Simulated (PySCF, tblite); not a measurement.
# C6H14AlClS, a complex of two parts: infrared bands, NMR shifts, interaction energy, core binding energies and electronic excitations, part 3 of 4

tblite 0.8.0 and PySCF 2.14.0. Atoms count from 0, parts from 1. The steps go on from the part before.

### 6 Core holes by ΔSCF: SCAN, X2C

Job settings and geometry (Å):

```
{"job": {"kind": "xps", "holes": 4}, "charge": 0, "multiplicity": 1, "parts": [{"atoms": "0-12", "charge": 0, "multiplicity": 1}, {"atoms": "13-22", "charge": 0, "multiplicity": 1}]}
C     -0.743287    -0.050774     1.464967
C     -0.662470    -0.580788     0.067993
C      0.438924    -0.642297    -0.668320
S      2.015672    -0.098895    -0.088591
C      2.886810     0.086345    -1.663684
H     -1.583075     0.640066     1.557061
H     -0.907883    -0.869184     2.169722
H      0.175954     0.468137     1.741809
H     -1.595316    -0.942736    -0.356551
H      0.422880    -1.030285    -1.680094
H      2.918174    -0.851599    -2.214304
H      2.398281     0.851963    -2.261272
H      3.900110     0.402462    -1.426826
C      1.877305    -2.465949     2.520620
Al     3.190070    -1.929095     1.124956
C      4.928166    -1.029634     1.497479
Cl     3.353520    -3.411769    -0.442530
H      1.590550    -1.641777     3.182644
H      2.316772    -3.243525     3.158586
H      0.954059    -2.886059     2.107099
H      5.563334    -1.685276     2.107191
H      5.500168    -0.792627     0.593381
H      4.813042    -0.095372     2.058758
```

Level: delta-SCF UKS SCAN, pcX-2 on the ionised atom, pcseg-1 elsewhere, spin-free X2C.

The log of the run:

```text
ground state, core basis on atom 2 (C), 239 functions
  cycle   1  E = -1340.37354895  |g| = 7.73e-01
  cycle   2  E = -1340.24040572  |g| = 1.00e+00
  cycle   3  E = -1340.53510990  |g| = 1.50e-01
  cycle   4  E = -1340.54067503  |g| = 6.92e-02
  cycle   5  E = -1340.54183050  |g| = 2.41e-02
  cycle   6  E = -1340.54198634  |g| = 5.82e-03
  cycle   7  E = -1340.54199403  |g| = 2.34e-03
  cycle   8  E = -1340.54199509  |g| = 7.93e-04
  cycle   9  E = -1340.54199616  |g| = 1.58e-04
  E(ground) = -1340.60715275 Eh
hole in C 1s of atom 2
  cycle   1  E = -1329.24362806  |g| = 1.52e+00
  cycle   2  E = -1324.61413589  |g| = 2.83e+00
  cycle   3  E = -1329.38398573  |g| = 8.04e-01
  cycle   4  E = -1329.75160862  |g| = 4.23e-01
  cycle   5  E = -1329.81554523  |g| = 2.14e-01
  cycle   6  E = -1329.83514317  |g| = 7.74e-02
  cycle   7  E = -1329.83881747  |g| = 2.10e-02
  cycle   8  E = -1329.83910234  |g| = 8.74e-03
  cycle   9  E = -1329.83916562  |g| = 4.10e-03
  cycle  10  E = -1329.83918576  |g| = 2.62e-03
  cycle  11  E = -1329.83919460  |g| = 1.41e-03
  cycle  12  E = -1329.83919951  |g| = 8.15e-04
  cycle  13  E = -1329.83920047  |g| = 3.91e-04
  E(ion) = -1329.90450086 Eh   <S^2> = 0.7961   hole on atom = 1.000   binding energy = 291.234 eV
ground state, core basis on atom 3 (S), 250 functions
  cycle   1  E = -1340.69117694  |g| = 4.05e-01
  cycle   2  E = -1340.69065670  |g| = 5.93e-02
  cycle   3  E = -1340.68792846  |g| = 1.15e-01
  cycle   4  E = -1340.69151382  |g| = 1.12e-02
  cycle   5  E = -1340.69154163  |g| = 6.00e-03
  cycle   6  E = -1340.69155211  |g| = 4.99e-04
  E(ground) = -1340.74207193 Eh
hole in S 2p of atom 3
  cycle   1  E = -1333.95683562  |g| = 1.54e+00
  cycle   2  E = -1329.92177746  |g| = 2.73e+00
  cycle   3  E = -1333.95895834  |g| = 8.25e-01
  cycle   4  E = -1334.35555058  |g| = 3.24e-01
  cycle   5  E = -1334.36450615  |g| = 2.95e-01
  cycle   6  E = -1334.41156131  |g| = 4.48e-02
  cycle   7  E = -1334.41245816  |g| = 1.75e-02
  cycle   8  E = -1334.41261076  |g| = 6.42e-03
  cycle   9  E = -1334.41263382  |g| = 2.15e-03
  cycle  10  E = -1334.41263755  |g| = 7.94e-04
  cycle  11  E = -1334.41263873  |g| = 5.03e-04
  cycle  12  E = -1334.41263904  |g| = 2.58e-04
  E(ion) = -1334.46946597 Eh   <S^2> = 0.7533   hole on atom = 1.001   binding energy = 170.686 eV
  2p3/2 = 170.445 eV   2p1/2 = 171.694 eV
ground state, core basis on atom 4 (C), 239 functions
  cycle   1  E = -1340.53919122  |g| = 6.43e-02
  cycle   2  E = -1340.53881710  |g| = 4.94e-02
  cycle   3  E = -1340.53926697  |g| = 2.68e-02
  cycle   4  E = -1340.53945230  |g| = 5.54e-03
  cycle   5  E = -1340.53946282  |g| = 1.42e-03
  cycle   6  E = -1340.53946207  |g| = 1.70e-04
  E(ground) = -1340.60458483 Eh
hole in C 1s of atom 4
  cycle   1  E = -1329.23626236  |g| = 1.50e+00
  cycle   2  E = -1326.38342274  |g| = 2.53e+00
  cycle   3  E = -1329.50781251  |g| = 6.79e-01
  cycle   4  E = -1329.69642041  |g| = 4.38e-01
  cycle   5  E = -1329.79324998  |g| = 1.88e-01
  cycle   6  E = -1329.81079671  |g| = 7.29e-02
  cycle   7  E = -1329.81343758  |g| = 2.03e-02
  cycle   8  E = -1329.81369343  |g| = 6.27e-03
  cycle   9  E = -1329.81372029  |g| = 2.43e-03
  cycle  10  E = -1329.81372449  |g| = 1.68e-03
  cycle  11  E = -1329.81372569  |g| = 6.42e-04
  cycle  12  E = -1329.81372575  |g| = 3.47e-04
  E(ion) = -1329.87946808 Eh   <S^2> = 0.7753   hole on atom = 1.000   binding energy = 291.845 eV
ground state, core basis on atom 14 (Al), 250 functions
  cycle   1  E = -1340.61148477  |g| = 2.42e-01
  cycle   2  E = -1340.61147264  |g| = 4.84e-02
  cycle   3  E = -1340.61137749  |g| = 4.27e-02
  cycle   4  E = -1340.61176967  |g| = 1.12e-02
  cycle   5  E = -1340.61179957  |g| = 2.56e-03
  cycle   6  E = -1340.61180425  |g| = 5.79e-04
  cycle   7  E = -1340.61180751  |g| = 1.71e-04
  E(ground) = -1340.64095111 Eh
hole in Al 2p of atom 14
  cycle   1  E = -1337.39119366  |g| = 1.09e+00
  cycle   2  E = -1337.09292126  |g| = 1.16e+00
  cycle   3  E = -1337.60320075  |g| = 3.56e-01
  cycle   4  E = -1337.68315637  |g| = 1.04e-01
  cycle   5  E = -1337.68631305  |g| = 7.13e-02
  cycle   6  E = -1337.68903175  |g| = 2.21e-02
  cycle   7  E = -1337.68927161  |g| = 9.53e-03
  cycle   8  E = -1337.68932162  |g| = 2.39e-03
  cycle   9  E = -1337.68932315  |g| = 5.44e-04
  cycle  10  E = -1337.68932427  |g| = 3.01e-04
  E(ion) = -1337.72494001 Eh   <S^2> = 0.7518   hole on atom = 1.004   binding energy = 79.349 eV
  2p3/2 = 79.373 eV   2p1/2 = 79.876 eV

== part 1 alone, relaxed ==
ground state, core basis on atom 2 (C), 145 functions
  cycle   1  E = -556.28234830  |g| = 4.57e-01
  cycle   2  E = -556.24293252  |g| = 5.81e-01
  cycle   3  E = -556.33785858  |g| = 1.15e-01
  cycle   4  E = -556.34131277  |g| = 4.89e-02
  cycle   5  E = -556.34192952  |g| = 1.67e-02
  cycle   6  E = -556.34199599  |g| = 6.00e-03
  cycle   7  E = -556.34200150  |g| = 1.03e-03
  cycle   8  E = -556.34200236  |g| = 5.82e-04
  cycle   9  E = -556.34200237  |g| = 1.36e-04
  E(ground) = -556.36526131 Eh
hole in C 1s of atom 2
  cycle   1  E = -545.07601078  |g| = 1.52e+00
  cycle   2  E = -543.92340231  |g| = 2.09e+00
  cycle   3  E = -545.56737618  |g| = 4.46e-01
  cycle   4  E = -545.64274918  |g| = 2.06e-01
  cycle   5  E = -545.66181673  |g| = 7.12e-02
  cycle   6  E = -545.66387212  |g| = 4.04e-02
  cycle   7  E = -545.66498847  |g| = 1.27e-02
  cycle   8  E = -545.66515544  |g| = 6.91e-03
  cycle   9  E = -545.66523732  |g| = 5.24e-03
  cycle  10  E = -545.66531796  |g| = 3.29e-03
  cycle  11  E = -545.66533988  |g| = 1.44e-03
  cycle  12  E = -545.66534353  |g| = 5.58e-04
  cycle  13  E = -545.66534300  |g| = 2.98e-04
  E(ion) = -545.68861109 Eh   <S^2> = 0.8293   hole on atom = 1.000   binding energy = 290.526 eV
ground state, core basis on atom 3 (S), 156 functions
  cycle   1  E = -556.49003422  |g| = 4.05e-01
  cycle   2  E = -556.48966799  |g| = 5.43e-02
  cycle   3  E = -556.48766290  |g| = 1.00e-01
  cycle   4  E = -556.49033841  |g| = 1.24e-02
  cycle   5  E = -556.49037131  |g| = 7.22e-03
  cycle   6  E = -556.49038464  |g| = 5.25e-04
  cycle   7  E = -556.49038515  |g| = 2.21e-04
  E(ground) = -556.49852014 Eh
hole in S 2p of atom 3
  cycle   1  E = -549.81390775  |g| = 1.53e+00
  cycle   2  E = -549.42847900  |g| = 1.49e+00
  cycle   3  E = -550.08495010  |g| = 5.36e-01
  cycle   4  E = -550.22195323  |g| = 2.59e-01
  cycle   5  E = -550.25258429  |g| = 1.09e-01
  cycle   6  E = -550.25841372  |g| = 3.25e-02
  cycle   7  E = -550.25896407  |g| = 7.78e-03
  cycle   8  E = -550.25899629  |g| = 2.51e-03
  cycle   9  E = -550.25899939  |g| = 1.53e-03
  cycle  10  E = -550.25900009  |g| = 5.96e-04
  cycle  11  E = -550.25900067  |g| = 3.56e-04
  E(ion) = -550.27365316 Eh   <S^2> = 0.7533   hole on atom = 1.001   binding energy = 169.387 eV
  2p3/2 = 169.164 eV   2p1/2 = 170.420 eV
ground state, core basis on atom 4 (C), 145 functions
  cycle   1  E = -556.33983628  |g| = 6.29e-02
  cycle   2  E = -556.33949243  |g| = 4.63e-02
  cycle   3  E = -556.33987253  |g| = 2.69e-02
  cycle   4  E = -556.34007089  |g| = 2.36e-03
  cycle   5  E = -556.34007277  |g| = 5.14e-04
  cycle   6  E = -556.34007382  |g| = 1.65e-04
  E(ground) = -556.36272188 Eh
hole in C 1s of atom 4
  cycle   1  E = -545.06500235  |g| = 1.50e+00
  cycle   2  E = -543.37272573  |g| = 2.16e+00
  cycle   3  E = -545.19436211  |g| = 8.45e-01
  cycle   4  E = -545.55254949  |g| = 3.78e-01
  cycle   5  E = -545.62121447  |g| = 1.64e-01
  cycle   6  E = -545.62914540  |g| = 1.09e-01
  cycle   7  E = -545.63551800  |g| = 9.17e-03
  cycle   8  E = -545.63556422  |g| = 4.93e-03
  cycle   9  E = -545.63557856  |g| = 1.74e-03
  cycle  10  E = -545.63558171  |g| = 8.90e-04
  cycle  11  E = -545.63558253  |g| = 3.23e-04
  E(ion) = -545.65877537 Eh   <S^2> = 0.7722   hole on atom = 1.000   binding energy = 291.269 eV

== part 2 alone, relaxed ==
ground state, core basis on atom 1 (Al), 136 functions
  cycle   1  E = -784.15428112  |g| = 6.31e-01
  cycle   2  E = -784.08218934  |g| = 7.84e-01
  cycle   3  E = -784.26436968  |g| = 3.94e-02
  cycle   4  E = -784.26466506  |g| = 2.10e-02
  cycle   5  E = -784.26479665  |g| = 5.24e-03
  cycle   6  E = -784.26480390  |g| = 2.11e-03
  cycle   7  E = -784.26480464  |g| = 2.60e-04
  E(ground) = -784.26771302 Eh
hole in Al 2p of atom 1
  cycle   1  E = -780.99705798  |g| = 1.07e+00
  cycle   2  E = -780.73955844  |g| = 1.11e+00
  cycle   3  E = -781.17937662  |g| = 3.64e-01
  cycle   4  E = -781.27199370  |g| = 8.30e-02
  cycle   5  E = -781.27498787  |g| = 3.79e-02
  cycle   6  E = -781.27586733  |g| = 1.48e-02
  cycle   7  E = -781.27600363  |g| = 3.33e-03
  cycle   8  E = -781.27601000  |g| = 4.29e-04
  E(ion) = -781.28378252 Eh   <S^2> = 0.7523   hole on atom = 1.004   binding energy = 81.197 eV
  2p3/2 = 80.740 eV   2p1/2 = 81.306 eV
```

It took 2.1 min on 1 thread of Intel Xeon 6975P-C, shared host; peak memory 0.68 GiB.

Binding energies by hole, beside the orbital energy of the ground state; the difference holds orbital relaxation and, for a density functional, its self-interaction error:

```
        hole  stands for               environment  ΔSCF (eV; 2p as the shell's mean)  −ε (eV)   ⟨S²⟩
   C1s on C2          C2  carbon bonded to C, S, H                             291.23    275.1  0.796
   S2p on S3          S3                                                       170.86    159.6  0.753
   C1s on C4          C4   carbon bonded to S, 3 H                             291.85    275.2  0.775
Al2p on Al14        Al14                                                        79.54     70.1  0.752
```

With the spin-orbit splitting: S3 2p3/2 170.44, 2p1/2 171.69 eV; Al14 2p3/2 79.37, 2p1/2 79.88 eV. The table gives each 2p level as the mean over the whole 2p shell (two parts 2p3/2, one part 2p1/2), which differs a little from the single hole in the log.

Against the parts alone, each relaxed by itself:

```
        hole  alone (eV)  in the cluster  change (eV)
   C1s on C2      290.53          291.23        +0.71
   S2p on S3      169.58          170.86        +1.28
   C1s on C4      291.27          291.85        +0.58
Al2p on Al14       80.93           79.54        -1.39
```

### 7 NMR shieldings: PBE0/6-31G

The job, as its differences from that of step 6:

```diff
@@ -1,2 +1,2 @@
-{"job": {"kind": "xps", "holes": 4}, "charge": 0, "multiplicity": 1, "parts": [{"atoms": "0-12", "charge": 0, "multiplicity": 1}, {"atoms": "13-22", "charge": 0, "multiplicity": 1}]}
+{"job": {"kind": "nmr", "xc": "PBE0", "basis": "6-31G", "pop": false}, "charge": 0, "multiplicity": 1, "parts": [{"atoms": "0-12", "charge": 0, "multiplicity": 1}, {"atoms": "13-22", "charge": 0, "multiplicity": 1}]}
 C     -0.743287    -0.050774     1.464967
```

Level: GIAO PBE0/6-31G NMR shielding, non-relativistic, gas phase.

The log of the run:

```text
coarse grid: 20072 points
cycle   1  E = -1337.0945328540  dE =  6.331e-01  |g| = 5.993e-01  |ddm| = 4.210e+00
cycle   2  E = -1337.0759524697  dE =  1.858e-02  |g| = 6.527e-01  |ddm| = 1.471e+00
cycle   3  E = -1337.1973103108  dE = -1.214e-01  |g| = 8.059e-02  |ddm| = 7.590e-01
cycle   4  E = -1337.1988993050  dE = -1.589e-03  |g| = 3.243e-02  |ddm| = 1.173e-01
cycle   5  E = -1337.1991661658  dE = -2.669e-04  |g| = 8.301e-03  |ddm| = 3.977e-02
cycle   6  E = -1337.1991871485  dE = -2.098e-05  |g| = 9.054e-04  |ddm| = 1.268e-02
cycle   7  E = -1337.1991873809  dE = -2.324e-07  |g| = 3.207e-04  |ddm| = 1.938e-03
final grid: 177840 points
cycle   8  E = -1337.1011116939  dE = -2.027e-05  |g| = 9.790e-03  |ddm| = 2.811e-02
cycle   9  E = -1337.1011035357  dE =  8.158e-06  |g| = 1.121e-02  |ddm| = 2.147e-02
cycle  10  E = -1337.1011384082  dE = -3.487e-05  |g| = 5.469e-04  |ddm| = 1.197e-02
cycle  11  E = -1337.1011384967  dE = -8.855e-08  |g| = 1.766e-04  |ddm| = 9.373e-04
cycle  12  E = -1337.1011385040  dE = -7.296e-09  |g| = 7.618e-05  |ddm| = 2.690e-04
cycle  13  E = -1337.1011385056  dE = -1.548e-09  |g| = 1.519e-05  |ddm| = 9.223e-05
cycle  14  E = -1337.1011385056  dE = -6.457e-11  |g| = 2.771e-06  |ddm| = 2.473e-05
converged SCF energy = -1337.1011385056

GIAO shielding tensors (ppm)
atom      isotropic    diamagn.    paramagn.     s11        s22        s33       span
  0 C      181.778     251.155     -69.377    168.164    181.969    195.201     27.037
  1 C       69.797     255.955    -186.158    -34.031     67.332    176.090    210.121
  2 C       81.948     266.717    -184.769     -6.441    114.572    137.714    144.155
  3 S      620.737    1059.896    -439.159    503.459    607.878    750.874    247.415
  4 C      181.021     256.361     -75.340    163.622    173.306    206.134     42.512
  5 H       31.176      31.144       0.031     26.590     28.211     38.727     12.137
  6 H       30.935      31.538      -0.603     26.264     30.320     36.220      9.956
  7 H       30.678      32.915      -2.236     26.271     31.863     33.901      7.629
  8 H       26.260      32.224      -5.965     23.940     26.227     28.611      4.671
  9 H       27.223      34.941      -7.717     23.530     27.761     30.378      6.848
 10 H       30.132      31.781      -1.649     24.497     29.998     35.902     11.404
 11 H       30.800      31.946      -1.145     24.985     27.962     39.454     14.469
 12 H       30.857      32.196      -1.339     25.009     29.172     38.389     13.380
 13 C      204.076     250.780     -46.704    198.831    204.605    208.792      9.961
 14 Al     441.300     796.157    -354.857    401.020    409.501    513.377    112.357
 15 C      204.856     248.236     -43.379    200.198    204.520    209.851      9.653
 16 Cl    1006.261    1149.612    -143.351    945.505   1026.458   1046.821    101.316
 17 H       33.503      30.975       2.528     29.214     31.358     39.937     10.723
 18 H       33.222      29.511       3.711     28.146     29.897     41.622     13.476
 19 H       33.188      30.936       2.252     28.972     31.611     38.981     10.010
 20 H       33.145      28.265       4.880     28.278     29.738     41.418     13.140
 21 H       33.273      29.607       3.666     28.262     31.847     39.711     11.449
 22 H       33.377      29.994       3.383     28.526     31.087     40.519     11.994

== part 1 alone, relaxed ==
coarse grid: 10928 points
cycle   1  E = -555.0118361186  dE =  4.558e-01  |g| = 3.067e-01  |ddm| = 3.310e+00
cycle   2  E = -555.0106427556  dE =  1.193e-03  |g| = 3.206e-01  |ddm| = 7.705e-01
cycle   3  E = -555.0383909592  dE = -2.775e-02  |g| = 6.632e-02  |ddm| = 3.916e-01
cycle   4  E = -555.0395488771  dE = -1.158e-03  |g| = 2.019e-02  |ddm| = 9.163e-02
cycle   5  E = -555.0396551259  dE = -1.062e-04  |g| = 4.792e-03  |ddm| = 2.541e-02
cycle   6  E = -555.0396624169  dE = -7.291e-06  |g| = 7.549e-04  |ddm| = 8.901e-03
final grid: 99560 points
cycle   7  E = -554.9856915455  dE = -7.656e-06  |g| = 8.778e-03  |ddm| = 2.094e-02
cycle   8  E = -554.9856818540  dE =  9.692e-06  |g| = 1.048e-02  |ddm| = 2.239e-02
cycle   9  E = -554.9857137838  dE = -3.193e-05  |g| = 5.177e-04  |ddm| = 1.307e-02
cycle  10  E = -554.9857138574  dE = -7.364e-08  |g| = 1.477e-04  |ddm| = 7.269e-04
cycle  11  E = -554.9857138625  dE = -5.106e-09  |g| = 6.228e-05  |ddm| = 2.274e-04
cycle  12  E = -554.9857138636  dE = -1.062e-09  |g| = 1.011e-05  |ddm| = 7.677e-05
cycle  13  E = -554.9857138636  dE = -3.206e-11  |g| = 2.256e-06  |ddm| = 1.589e-05
converged SCF energy = -554.9857138636

GIAO shielding tensors (ppm)
atom      isotropic    diamagn.    paramagn.     s11        s22        s33       span
  0 C      183.485     248.665     -65.180    170.104    183.580    196.773     26.669
  1 C       83.040     252.685    -169.645    -14.599     89.476    174.243    188.841
  2 C       74.628     263.668    -189.040    -15.495     98.910    140.469    155.964
  3 S      602.365    1056.046    -453.681    477.605    568.837    760.653    283.048
  4 C      182.205     253.806     -71.601    165.413    177.409    203.795     38.382
  5 H       31.285      29.517       1.767     27.259     28.662     37.934     10.675
  6 H       31.207      29.431       1.776     27.340     28.461     37.821     10.481
  7 H       30.677      30.190       0.487     24.888     33.059     34.083      9.196
  8 H       26.978      30.766      -3.788     24.492     27.114     29.327      4.835
  9 H       27.142      32.986      -5.844     23.589     27.747     30.091      6.501
 10 H       30.836      30.639       0.197     25.844     28.817     37.847     12.002
 11 H       30.816      30.612       0.204     25.720     28.775     37.953     12.233
 12 H       31.125      30.416       0.709     26.200     28.122     39.054     12.854

== part 2 alone, relaxed ==
coarse grid: 9144 points
cycle   1  E = -782.0574103358  dE =  3.574e-02  |g| = 5.002e-01  |ddm| = 2.574e+00
cycle   2  E = -782.0516776641  dE =  5.733e-03  |g| = 5.229e-01  |ddm| = 1.093e+00
cycle   3  E = -782.1316702243  dE = -7.999e-02  |g| = 1.704e-02  |ddm| = 5.336e-01
cycle   4  E = -782.1317252751  dE = -5.505e-05  |g| = 1.096e-02  |ddm| = 3.830e-02
cycle   5  E = -782.1317649707  dE = -3.970e-05  |g| = 3.911e-04  |ddm| = 1.526e-02
cycle   6  E = -782.1317650330  dE = -6.230e-08  |g| = 1.009e-04  |ddm| = 1.232e-03
final grid: 78288 points
cycle   7  E = -782.0882018413  dE = -4.691e-06  |g| = 5.974e-03  |ddm| = 1.249e-02
cycle   8  E = -782.0881989330  dE =  2.908e-06  |g| = 6.867e-03  |ddm| = 1.097e-02
cycle   9  E = -782.0882116082  dE = -1.268e-05  |g| = 2.829e-04  |ddm| = 5.705e-03
cycle  10  E = -782.0882116343  dE = -2.607e-08  |g| = 5.241e-05  |ddm| = 4.837e-04
cycle  11  E = -782.0882116352  dE = -9.142e-10  |g| = 1.233e-05  |ddm| = 1.051e-04
converged SCF energy = -782.0882116352

GIAO shielding tensors (ppm)
atom      isotropic    diamagn.    paramagn.     s11        s22        s33       span
  0 C      200.571     251.061     -50.490    190.721    199.806    211.187     20.466
  1 Al     364.019     796.282    -432.263    259.688    387.510    444.859    185.171
  2 C      200.044     251.141     -51.097    189.226    199.471    211.436     22.210
  3 Cl     871.862    1149.191    -277.329    661.120    936.884   1017.581    356.461
  4 H       32.922      29.676       3.246     28.706     29.775     40.285     11.579
  5 H       32.762      30.071       2.691     28.132     30.234     39.921     11.789
  6 H       32.648      29.514       3.134     27.810     30.196     39.937     12.126
  7 H       32.825      29.904       2.921     28.498     29.883     40.094     11.597
  8 H       32.548      29.546       3.002     27.517     30.342     39.785     12.268
  9 H       32.857      29.930       2.927     28.539     29.958     40.073     11.534
```

Run time: 21 s. Hardware: 1 thread of Intel Xeon 6975P-C, shared host; peak memory 0.82 GiB.

In short: σ C1 69.8, C2 81.9, C4 181.0, C0 181.8, H8 26.26, H9 27.22 ppm.

[end of part 3 of 4]
